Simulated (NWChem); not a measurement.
```tsv
	SMILES	formula	geometry optimised at
A	P#N	PN	PBE0/def2-SVP
B	c1ncncn1	C3H3N3	PBE0/def2-SVP
C	CC(F)F	C2H4F2	PBE0/def2-SVP
D	C1OCOCO1	C3H6O3	PBE0/def2-SVP
```

Task: Rank by dipole moment, lowest first, as NWChem gives it at LDA (Slater exchange, VWN5)/def2-TZVPD. Flexible species stand in one conformer each, which need not be the lowest.

Result: B (0.00 D), D (1.78 D), C (2.14 D), A (2.80 D)
